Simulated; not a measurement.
# Ge3P2: one candidate of a structure search, part 2 of 3

Where does this trial cell of Ge3P2 go when cell and atoms are let free?

DFT PBE, scalar-relativistic, plane waves, PAW. Earlier steps stand in the parts before.

**3. A loose first relaxation**

Input file input.yaml:

```yaml
crystal:
  lattice:
    - [3.06874538, 1.77174097, 2.54098739]
    - [-3.06874538, 1.77174097, 2.54098739]
    - [0.0, -3.54348194, 2.54098739]
  atoms:
    - { symbol: Ge, position: [0.2452097, 0.7547903, 0.5] }
    - { symbol: Ge, position: [0.5, 0.2452097, 0.7547903] }
    - { symbol: Ge, position: [0.7547903, 0.5, 0.2452097] }
    - { symbol: P, position: [0.25403896, 0.25403896, 0.25403896] }
    - { symbol: P, position: [0.74596104, 0.74596104, 0.74596104] }
basis:
  ecutwfc: 420
kpoints:
  mp_grid: { grid: [6, 6, 6] }
hamiltonian:
  xc: pbe
scf:
  occupations: { method: gaussian, width: 0.1 }
  lower_state_search: "off"
output:
  forces: true
  stress: true
  eigenvalues: true
relax:
  adjacent_minimum: "off"
  f_tol: 0.04
  max_steps: 70
  cell: { stress_tol: 0.4 }
```

The run is started by

```
$ dft run input.yaml --threads 1 --pin off --max-ram 2048MiB --backend cpu --events-out ev --progress --plain --runs-dir out
```

Log:

```text
Warning: RAYON_NUM_THREADS=1 ignored (pool sized by the plan → 1); use --threads N
Engine: dft, x86_64-unknown-linux-gnu
Pseudopotentials: kind: paw
Pseudopotential: Ge, paw, valence charge 14, recommended cutoff 420 eV (normal), Ge.paw
Pseudopotential: P, paw, valence charge 5, recommended cutoff 420 eV (normal), P.paw
Functional definition: PBE
  parameter kappa = 0.804
  parameter beta = 0.06672455060314922
  exchange = pbe_x(kappa = kappa, mu = beta*pi^2/3)
  correlation = pbe_c(beta = beta)
Crystal: 5 atoms, lattice volume = 82.892 Å³
Basis set: ecut = 420 eV, 1611 PW (Γ), exchange–correlation on 60×60×60 points (8 copies of the dense FFT grid, shifted against one another)
Bands: 32, of which v1, the nominal top of the filled ones, is band 26 counted from 1 (25 counted from 0)
Symmetry: 6 space group operations
Space group: R32 (ITA 155), of the structure as read, at distance tolerance 4.4e-5 Å
k-points: 32 of 216 (time reversal used)
Non-local potential: Ge, projectors of the file, l = 0: 2, l = 1: 2, l = 2: 3, l = 3: 1
Non-local potential: P, projectors of the file, l = 0: 2, l = 1: 2, l = 2: 2
PAW form: soft (Blöchl's): semilocal exchange-correlation on the pseudo side does not see the compensation charge
PAW one-centre angular grid: Ge, 590 points (default); XC on 64 Gauss nodes
PAW one-centre angular grid: P, 110 points (default); XC on 64 Gauss nodes
Initial density: superposition of atomic densities (neutral atoms: chi_scale 0, normalization atom), corrected by the library's trained network
Initial wavefunctions: pseudopotential atomic-orbital guess
Functional: x = pbe(κ = 0.804, μ = 0.2195149727645171), c = pbe(β = 0.06672455060314922)
SCF iter   1: F=—  HF=-14392.635311 eV  |F-HF|=—  |Δ(HF+E_count)|=         —  Δρ=2.57e-3  dr2=6.61e-3  ethr=1.77e-3  ⟨swp⟩=6.1  Hψ=4394  notcnv=0
preconditioner: auto → Kerker (q_TF=auto, 2.524 Å⁻¹)  [metal: Δε(μ)=0.046 eV  Ē_g=19.888 eV  σ=0.100 eV  W_gap=0.25  n_scr=26 (ndim 8)  ℏωp=29.4 eV  f_vac=0.000  D(μ)=2.42/eV (n_scr^D=18)]
SCF iter   2: F=—  HF=-14392.633185 eV  |F-HF|=—  |Δ(HF+E_count)|=   2.13e-3  Δρ=1.85e-3  dr2=2.89e-3  ethr=1.27e-5  ⟨swp⟩=2.0  Hψ=2098  notcnv=0  defer=1
SCF iter   3: F=—  HF=-14392.633749 eV  |F-HF|=—  |Δ(HF+E_count)|=   5.64e-4  Δρ=7.72e-4  dr2=4.19e-4  ethr=5.56e-6  ⟨swp⟩=2.0  Hψ=1816  notcnv=0  defer=1
SCF iter   4: F=—  HF=-14392.633495 eV  |F-HF|=—  |Δ(HF+E_count)|=   2.54e-4  Δρ=4.11e-4  dr2=6.92e-5  ethr=8.06e-7  ⟨swp⟩=2.0  Hψ=1818  notcnv=0  defer=1
SCF iter   5: F=—  HF=-14392.633442 eV  |F-HF|=—  |Δ(HF+E_count)|=   5.29e-5  Δρ=9.31e-5  dr2=7.44e-6  ethr=1.33e-7  ⟨swp⟩=2.0  Hψ=1815  notcnv=0  defer=1
SCF iter   6: F=—  HF=-14392.633438 eV  |F-HF|=—  |Δ(HF+E_count)|=   4.45e-6  Δρ=2.03e-5  dr2=6.34e-7  ethr=1.43e-8  ⟨swp⟩=2.0  Hψ=1323  notcnv=0  defer=1
SCF iter   7: F=—  HF=-14392.633438 eV  |F-HF|=—  |Δ(HF+E_count)|=   2.45e-7  Δρ=1.29e-5  dr2=1.05e-7  ethr=1.92e-10  ⟨swp⟩=9.4  Hψ=4696  notcnv=0
SCF iter   8: F=-14392.633438 eV  HF=-14392.633438 eV  |F-HF|=1.56e-8  |Δ(HF+E_count)|=   2.48e-8  Δρ=4.46e-6  dr2=1.10e-8  ethr=1.92e-10  ⟨swp⟩=4.3  Hψ=3215  notcnv=0
SCF 1 converged in 8 iterations: F = -14392.633438 eV  dr2 = 1.10e-8
relax step   1: F+E_penalty+E_count = -14392.63343796 eV  Δ(F+E_penalty+E_count) = +0.000e0 eV  max|allowed force component| = 1.137e0 eV/Å  Δτ_max = 0.0000 Å  P = +25.949 GPa  Ω = 82.892 Å³  (8 SCF iters, dr2 threshold 1.00e-7 eV, accepted)
Crystal: 5 atoms, lattice volume = 93.260 Å³
Basis set: ecut = 420 eV, 1833 PW (Γ), exchange–correlation on 60×60×60 points (8 copies of the dense FFT grid, shifted against one another)
Initial density: handed on by an earlier stage of this run
Initial wavefunctions: those handed on with the density
iter 1 solved again at ethr=7.35e-5 eV; its pass at ethr=3.10e-3 eV (dr2=3.82e-2 eV) is discarded
SCF iter   1: F=—  HF=-14393.879084 eV  |F-HF|=—  |Δ(HF+E_count)|=         —  Δρ=5.22e-3  dr2=3.86e-2  ethr=7.35e-5  ⟨swp⟩=1.7  Hψ=5513  notcnv=0
preconditioner: auto → Kerker (q_TF=auto, 2.475 Å⁻¹)  [metal: Δε(μ)=0.020 eV  Ē_g=19.481 eV  σ=0.100 eV  W_gap=0.11  n_scr=26 (ndim 8)  ℏωp=27.7 eV  f_vac=0.006  D(μ)=2.98/eV (n_scr^D=20)]
SCF iter   2: F=—  HF=-14393.875968 eV  |F-HF|=—  |Δ(HF+E_count)|=   3.12e-3  Δρ=3.33e-3  dr2=1.74e-2  ethr=7.35e-5  ⟨swp⟩=1.1  Hψ=1026  notcnv=0
SCF iter   3: F=—  HF=-14393.873747 eV  |F-HF|=—  |Δ(HF+E_count)|=   2.22e-3  Δρ=6.94e-4  dr2=8.22e-4  ethr=3.35e-5  ⟨swp⟩=2.0  Hψ=1312  notcnv=0
SCF iter   4: F=—  HF=-14393.873952 eV  |F-HF|=—  |Δ(HF+E_count)|=   2.05e-4  Δρ=2.84e-4  dr2=9.60e-5  ethr=1.58e-6  ⟨swp⟩=2.2  Hψ=1720  notcnv=0
SCF iter   5: F=—  HF=-14393.874005 eV  |F-HF|=—  |Δ(HF+E_count)|=   5.36e-5  Δρ=1.32e-4  dr2=2.21e-5  ethr=1.85e-7  ⟨swp⟩=2.0  Hψ=1856  notcnv=0
SCF iter   6: F=—  HF=-14393.874007 eV  |F-HF|=—  |Δ(HF+E_count)|=   1.64e-6  Δρ=4.63e-5  dr2=2.46e-6  ethr=4.24e-8  ⟨swp⟩=2.0  Hψ=1856  notcnv=0
SCF iter   7: F=-14393.874009 eV  HF=-14393.874009 eV  |F-HF|=7.91e-8  |Δ(HF+E_count)|=   2.22e-6  Δρ=1.09e-5  dr2=1.83e-7  ethr=9.62e-10  ⟨swp⟩=7.2  Hψ=4298  notcnv=0
SCF 2 converged in 7 iterations: F = -14393.874009 eV  dr2 = 1.83e-7
relax step   2: F+E_penalty+E_count = -14393.87400924 eV  Δ(F+E_penalty+E_count) = -1.241e0 eV  max|allowed force component| = 4.443e-1 eV/Å  Δτ_max = 0.0387 Å  P = +11.610 GPa  Ω = 93.260 Å³  energy of the carried Pulay correction = -2.370e-3 eV  (7 SCF iters, dr2 threshold 5.00e-7 eV, accepted)
Crystal: 5 atoms, lattice volume = 102.524 Å³
Basis set: ecut = 420 eV, 1995 PW (Γ), exchange–correlation on 60×60×60 points (8 copies of the dense FFT grid, shifted against one another)
iter 1 solved again at ethr=3.01e-5 eV; its pass at ethr=3.10e-3 eV (dr2=1.56e-2 eV) is discarded
SCF iter   1: F=—  HF=-14394.354033 eV  |F-HF|=—  |Δ(HF+E_count)|=         —  Δρ=3.60e-3  dr2=1.58e-2  ethr=3.01e-5  ⟨swp⟩=2.9  Hψ=6380  notcnv=0
preconditioner: auto → LDOS  [metal: Δε(μ)=0.012 eV  Ē_g=19.196 eV  σ=0.100 eV  W_gap=0.07  n_scr=26 (ndim 8)  ℏωp=26.4 eV  f_vac=0.022  D(μ)=3.01/eV (n_scr^D=20)  β→1.0]
SCF iter   2: F=—  HF=-14394.353914 eV  |F-HF|=—  |Δ(HF+E_count)|=   1.19e-4  Δρ=1.54e-3  dr2=4.02e-3  ethr=3.01e-5  ⟨swp⟩=2.0  Hψ=1389  notcnv=0
SCF iter   3: F=—  HF=-14394.353512 eV  |F-HF|=—  |Δ(HF+E_count)|=   4.02e-4  Δρ=6.43e-4  dr2=1.21e-3  ethr=7.74e-6  ⟨swp⟩=2.0  Hψ=1352  notcnv=0
SCF iter   4: F=—  HF=-14394.353320 eV  |F-HF|=—  |Δ(HF+E_count)|=   1.92e-4  Δρ=2.84e-4  dr2=1.98e-4  ethr=2.32e-6  ⟨swp⟩=2.0  Hψ=1245  notcnv=0
SCF iter   5: F=—  HF=-14394.353392 eV  |F-HF|=—  |Δ(HF+E_count)|=   7.16e-5  Δρ=6.70e-5  dr2=1.13e-5  ethr=3.81e-7  ⟨swp⟩=2.0  Hψ=1291  notcnv=0
SCF iter   6: F=-14394.353391 eV  HF=-14394.353391 eV  |F-HF|=1.62e-8  |Δ(HF+E_count)|=   8.23e-7  Δρ=1.14e-5  dr2=2.22e-7  ethr=9.62e-10  ⟨swp⟩=6.0  Hψ=5193  notcnv=0
SCF 3 converged in 6 iterations: F = -14394.353391 eV  dr2 = 2.22e-7
relax step   3: F+E_penalty+E_count = -14394.35339088 eV  Δ(F+E_penalty+E_count) = -4.794e-1 eV  max|allowed force component| = 1.967e-1 eV/Å  Δτ_max = 0.0542 Å  P = +3.895 GPa  Ω = 102.524 Å³  energy of the carried Pulay correction = -4.266e-3 eV  (6 SCF iters, dr2 threshold 5.00e-7 eV, accepted)
[... from here on, the SCF cycles and remarks between the steps are left out ...]
relax step   4: F+E_penalty+E_count = -14394.47604446 eV  Δ(F+E_penalty+E_count) = -1.227e-1 eV  max|allowed force component| = 7.149e-2 eV/Å  Δτ_max = 0.0774 Å  P = +0.017 GPa  Ω = 108.830 Å³  energy of the carried Pulay correction = -5.453e-3 eV  (6 SCF iters, dr2 threshold 5.00e-7 eV, accepted)
relax step   5: F+E_penalty+E_count = -14394.48562331 eV  Δ(F+E_penalty+E_count) = -9.579e-3 eV  max|allowed force component| = 4.682e-2 eV/Å  Δτ_max = 0.0294 Å  P = -0.420 GPa  Ω = 109.399 Å³  energy of the carried Pulay correction = -5.556e-3 eV  (5 SCF iters, dr2 threshold 5.00e-7 eV, accepted)
relax step   6: F+E_penalty+E_count = -14394.48920127 eV  Δ(F+E_penalty+E_count) = -3.578e-3 eV  max|allowed force component| = 6.225e-2 eV/Å  Δτ_max = 0.0095 Å  P = -0.176 GPa  Ω = 108.774 Å³  energy of the carried Pulay correction = -5.443e-3 eV  (4 SCF iters, dr2 threshold 5.00e-7 eV, accepted)
relax step   7: F+E_penalty+E_count = -14394.49200855 eV  Δ(F+E_penalty+E_count) = -2.807e-3 eV  max|allowed force component| = 3.862e-2 eV/Å  Δτ_max = 0.0140 Å  P = -0.157 GPa  Ω = 108.506 Å³  energy of the carried Pulay correction = -5.394e-3 eV  (5 SCF iters, dr2 threshold 2.42e-7 eV, accepted)
relax step   8: F+E_penalty+E_count = -14394.55750596 eV  Δ(F+E_penalty+E_count) = -6.550e-2 eV  max|allowed force component| = 3.681e-2 eV/Å  Δτ_max = 0.0000 Å  P = +0.857 GPa  Ω = 108.506 Å³  stress off target by 2.02e0 GPa  SCF on the basis re-selected at this cell (its energy is not comparable with the rows above)  (8 SCF iters)
relax step   9: F+E_penalty+E_count = -14394.60218527 eV  Δ(F+E_penalty+E_count) = -4.468e-2 eV  max|allowed force component| = 4.272e-2 eV/Å  Δτ_max = 0.0244 Å  P = +0.195 GPa  Ω = 109.412 Å³  energy of the carried Pulay correction = -1.496e-4 eV  (5 SCF iters, dr2 threshold 5.00e-7 eV, accepted)
relax step  10: F+E_penalty+E_count = -14394.64449644 eV  Δ(F+E_penalty+E_count) = -4.231e-2 eV  max|allowed force component| = 6.788e-2 eV/Å  Δτ_max = 0.0548 Å  P = +0.327 GPa  Ω = 109.019 Å³  energy of the carried Pulay correction = -9.879e-5 eV  (6 SCF iters, dr2 threshold 5.00e-7 eV, accepted)
relax step  11: F+E_penalty+E_count = -14394.65565480 eV  Δ(F+E_penalty+E_count) = -1.116e-2 eV  max|allowed force component| = 2.572e-1 eV/Å  Δτ_max = 0.0815 Å  P = +0.338 GPa  Ω = 109.125 Å³  energy of the carried Pulay correction = -1.263e-4 eV  (6 SCF iters, dr2 threshold 5.00e-7 eV, accepted)
relax step  12: F+E_penalty+E_count = -14394.44360708 eV  Δ(F+E_penalty+E_count) = +2.120e-1 eV  max|allowed force component| = 8.231e-1 eV/Å  Δτ_max = 0.1363 Å  P = +3.567 GPa  Ω = 107.971 Å³  energy of the carried Pulay correction = +3.010e-5 eV  (6 SCF iters, dr2 threshold 5.00e-7 eV, rejected (line search))
relax step  13: F+E_penalty+E_count = -14394.64804627 eV  Δ(F+E_penalty+E_count) = +7.609e-3 eV  max|allowed force component| = 1.663e-1 eV/Å  Δτ_max = 0.0936 Å  P = -0.687 GPa  Ω = 111.585 Å³  energy of the carried Pulay correction = -5.683e-4 eV  (8 SCF iters, rejected (line search))
relax step  14: F+E_penalty+E_count = -14394.67350881 eV  Δ(F+E_penalty+E_count) = -1.785e-2 eV  max|allowed force component| = 2.034e-2 eV/Å  Δτ_max = 0.0409 Å  P = -0.011 GPa  Ω = 110.276 Å³  energy of the carried Pulay correction = -3.168e-4 eV  (8 SCF iters, accepted)
Basis set: ecut = 420 eV, 2135 PW (Γ), exchange–correlation on 72×72×72 points (8 copies of the dense FFT grid, shifted against one another)
iter 1 solved again at ethr=6.00e-7 eV; its pass at ethr=3.10e-3 eV (dr2=3.12e-4 eV) is discarded
SCF iter   1: F=—  HF=-14394.631729 eV  |F-HF|=—  |Δ(HF+E_count)|=         —  Δρ=2.29e-3  dr2=2.38e-4  ethr=6.00e-7  ⟨swp⟩=3.0  Hψ=6846  notcnv=0
preconditioner: auto → LDOS  [metal: Δε(μ)=0.024 eV  Ē_g=18.996 eV  σ=0.100 eV  W_gap=0.13  n_scr=20 (ndim 8)  ℏωp=25.5 eV  f_vac=0.033  D(μ)=1.75/eV (n_scr^D=6)  β→1.0]
SCF iter   2: F=—  HF=-14394.680240 eV  |F-HF|=—  |Δ(HF+E_count)|=   4.85e-2  Δρ=2.36e-4  dr2=1.31e-4  ethr=4.57e-7  ⟨swp⟩=2.6  Hψ=1890  notcnv=0
SCF iter   3: F=—  HF=-14394.680066 eV  |F-HF|=—  |Δ(HF+E_count)|=   1.74e-4  Δρ=1.39e-4  dr2=1.17e-5  ethr=2.52e-7  ⟨swp⟩=2.0  Hψ=1859  notcnv=0
SCF iter   4: F=—  HF=-14394.680183 eV  |F-HF|=—  |Δ(HF+E_count)|=   1.17e-4  Δρ=4.61e-5  dr2=2.97e-6  ethr=2.25e-8  ⟨swp⟩=2.0  Hψ=1865  notcnv=0
SCF iter   5: F=—  HF=-14394.680191 eV  |F-HF|=—  |Δ(HF+E_count)|=   8.37e-6  Δρ=1.07e-5  dr2=1.50e-7  ethr=5.70e-9  ⟨swp⟩=2.0  Hψ=1855  notcnv=0
SCF iter   6: F=—  HF=-14394.680192 eV  |F-HF|=—  |Δ(HF+E_count)|=   3.02e-7  Δρ=3.81e-6  dr2=2.37e-8  ethr=2.89e-10  ⟨swp⟩=2.4  Hψ=1875  notcnv=0
SCF iter   7: F=-14394.680192 eV  HF=-14394.680192 eV  |F-HF|=1.18e-9  |Δ(HF+E_count)|=   6.32e-9  Δρ=9.72e-7  dr2=1.79e-9  ethr=6.15e-12  ⟨swp⟩=5.4  Hψ=4996  notcnv=0
SCF 15 converged in 7 iterations: F = -14394.680192 eV  dr2 = 1.79e-9
relax step  15: F+E_penalty+E_count = -14394.68019160 eV  Δ(F+E_penalty+E_count) = -6.683e-3 eV  max|allowed force component| = 2.033e-2 eV/Å  Δτ_max = 0.0000 Å  P = +0.112 GPa  Ω = 110.276 Å³  stress off target by 2.80e-1 GPa  SCF on the basis re-selected at this cell (its energy is not comparable with the rows above)  (7 SCF iters)
basis re-selected at this cell: Δ(F+E_penalty+E_count) = -6.683e-3 eV, ΔP = +0.123 GPa vs the last step (what re-selecting the basis moved, of the pressure what is left beyond the Pulay correction that the steps carried, after the strain that the cell walked since its last selection, with what the two solves' SCF thresholds leave and, on support functions, any second-order correction that the steps lacked; it is no measure of the basis error at this ecutwfc). The dense FFT grid was sized anew with the basis: this SCF ran on 36×36×36 points, the steps before it on 32×32×32, so part of this shift can come from that change (see relax.cell in the input reference). This SCF's stress stands 2.80e-1 GPa from its target on what of the cell is left free (relax.cell.stress_tol is 4.00e-1 GPa) and its largest allowed force component is 2.03e-2 eV/Å (relax.f_tol is 4.00e-2 eV/Å): within both
SCF converged after 7 iterations
Free energy (F): -14394.680192 eV
Harris-Foulkes:  -14394.680192 eV  (|F-HF|=1.18e-9)
Internal energy: -14394.671412 eV  (E = F + TS)
E sigma→0 (E₀):  -14394.675802 eV
Entropy (-TS):   -0.008779 eV (-1.756 meV/atom)
Fermi energy:    7.655757 eV
--- Per-component energies (eV) ---
  E_band       = -468.176941
  E_kinetic    = 466.718059
  E_local      = -7826.250041  (includes V_loc(G=0)·N_el)
  E_nonlocal   = 1313.365728
  E_hartree    = 3411.447703
  E_xc         = -347.244230
  E_vxc        = -311.662602  (∫ρ·V_xc dr)
  E_paw        = -7187.096995  (= ΣΔE_a)
  E_vpaw       = -933.244954  (= ΣTr[D̂ρ^β])
  E_aug_tail   = 0.000906  (compensation charges beyond the density's cutoff)
  E_ewald      = -4225.612541
  E_smearing   = -0.008779  (= −TS)
  E_closure    = -0.000000  (closes the sum)
  Σ components = -14394.680192   (vs F -14394.680192, Δ=0.00e0)
--- Forces (eV/Å), atoms counted from 1 ---
  atom   1  Ge     0.00684428    -0.00000000     0.00000000
  atom   2  Ge    -0.00342214     0.00592732     0.00000000
  atom   3  Ge    -0.00342214    -0.00592732    -0.00000000
  atom   4  P      0.00000000    -0.00000000     0.02032876
  atom   5  P      0.00000000    -0.00000000    -0.02032876
  max |Σ_I F_I| component: 1.86e-16 eV/Å
--- Stress (GPa, compression-positive) ---
        0.027435       0.000000       0.000000
        0.000000       0.027435       0.000000
        0.000000       0.000000       0.280483
  P = ⅓ Tr σ = 0.1118 GPa (1.118 kbar)
--- Band table (eV; the first three rows and the last of 32) ---
  k-point 0: bands = ["-17.1625", "-17.1399", "-17.1321", "-17.1321", "-17.1162", "-17.1162", "-17.1061", "-17.1000", "-17.1000", "-17.0911", "-17.0910", "-17.0910", "-17.0545", "-17.0545", "-17.0513", "-5.6234", "-2.3278", "0.0124", "0.0124", "1.7014", "3.3152", "3.3152", "4.4860", "5.1720", "5.7902", "5.7902", "7.9673", "7.9673", "9.3703", "10.0686", "11.1443", "11.1443"]
  k-point 1: bands = ["-17.1611", "-17.1399", "-17.1332", "-17.1313", "-17.1179", "-17.1159", "-17.1052", "-17.1009", "-17.1004", "-17.0935", "-17.0921", "-17.0888", "-17.0552", "-17.0537", "-17.0488", "-5.4708", "-2.6178", "-0.3716", "0.2809", "1.6501", "3.2062", "3.8624", "4.1763", "5.1439", "5.5777", "6.4966", "7.7632", "8.3280", "9.0977", "10.1390", "10.9151", "11.3825"]
  k-point 2: bands = ["-17.1578", "-17.1408", "-17.1333", "-17.1322", "-17.1192", "-17.1165", "-17.1038", "-17.1023", "-17.1015", "-17.0961", "-17.0938", "-17.0868", "-17.0551", "-17.0525", "-17.0453", "-5.0263", "-3.3797", "-0.6028", "0.6176", "1.4416", "3.2567", "3.3928", "4.3982", "5.4883", "6.1426", "6.7630", "7.1351", "9.1163", "9.5389", "10.1506", "10.9541", "11.3075"]
  k-point 31: bands = ["-17.1479", "-17.1359", "-17.1359", "-17.1342", "-17.1176", "-17.1176", "-17.1045", "-17.1045", "-17.0978", "-17.0935", "-17.0935", "-17.0898", "-17.0548", "-17.0548", "-17.0518", "-3.6894", "-3.1906", "-1.3223", "-0.8576", "-0.8576", "2.9388", "2.9388", "3.1723", "7.8987", "8.2740", "8.2740", "10.4378", "10.4378", "10.5690", "10.7521", "11.7981", "11.7981"]
--- Relaxed structure (13 steps of the walk, 11 accepted, 2 SCFs on fresh bases) ---
  F+E_penalty+E_count = -14394.68019160 eV   max|allowed force component| = 2.033e-2 eV/Å   (the final SCF, on the basis selected at the relaxed cell)
  cell:  # Å, volume = 110.2758 Å³
    - [3.0839111627387945, 1.7804969399641346, 3.347232057404129]
    - [-3.0839111627387945, 1.7804969399641346, 3.347232057404129]
    - [6.06035417128817e-17, -3.560993879928269, 3.347232057404129]
  atoms:
    - { symbol: Ge, position: [0.23103821777126815, 0.768961782228732, 0.5000000000000001] }
    - { symbol: Ge, position: [0.5000000000000002, 0.23103821777126826, 0.7689617822287318] }
    - { symbol: Ge, position: [0.768961782228732, 0.5, 0.23103821777126832] }
    - { symbol: P, position: [0.2578889415879679, 0.2578889415879679, 0.2578889415879679] }
    - { symbol: P, position: [0.7421110584120318, 0.7421110584120318, 0.7421110584120318] }
```

Wall time 84 s (1 thread of Intel Xeon 6975P-C (Granite Rapids), shared host); peak memory 0.46 GiB.

The steps of the relaxation:

| step | energy from step 1 (eV/cell) | largest force component (eV/Å) | pressure (GPa) | volume (Å³) |
| --- | --- | --- | --- | --- |
| 1 | 0.0000 | 1.1370 | 25.95 | 82.89 |
| 2 | -1.2406 | 0.4443 | 11.61 | 93.26 |
| 3 | -1.7200 | 0.1967 | 3.89 | 102.52 |
| 4 | -1.8426 | 0.0715 | 0.02 | 108.83 |
| 5 | -1.8522 | 0.0468 | -0.42 | 109.40 |
| 6 | -1.8558 | 0.0622 | -0.18 | 108.77 |
| 7 | -1.8586 | 0.0386 | -0.16 | 108.51 |
| 8 | -1.9241 | 0.0368 | 0.86 | 108.51 |
| 9 | -1.9687 | 0.0427 | 0.19 | 109.41 |
| 10 | -2.0111 | 0.0679 | 0.33 | 109.02 |
| 11 | -2.0222 | 0.2572 | 0.34 | 109.12 |
| 12 | -1.8102 | 0.8231 | 3.57 | 107.97 |
| 13 | -2.0146 | 0.1663 | -0.69 | 111.58 |
| 14 | -2.0401 | 0.0203 | -0.01 | 110.28 |
| 15 | -2.0468 | 0.0203 | 0.11 | 110.28 |

Step 1 is the start. Steps 8, 15 each repeat the geometry before them on a plane-wave basis chosen anew, so the energy can jump there without any move. Steps 12, 13 were tried and not accepted.

Lengths and angles in the start's conventional setting:

|  | before | after | change |
| --- | --- | --- | --- |
| a (Å) | 6.137 | 6.168 | +0.5 % |
| b (Å) | 6.137 | 6.168 | +0.5 % |
| c (Å) | 7.623 | 10.042 | +31.7 % |
| volume (Å³/atom) | 16.58 | 22.06 | +33.0 % |
| shortest distance (Å) | 2.418 | 2.458 | +1.6 % |
| space group (0.01 Å) | R32 | R32 | same |

The run keeps the 6 symmetry operations of the start, so it could not have lowered the symmetry.

(Continued in part 3 of 3.)
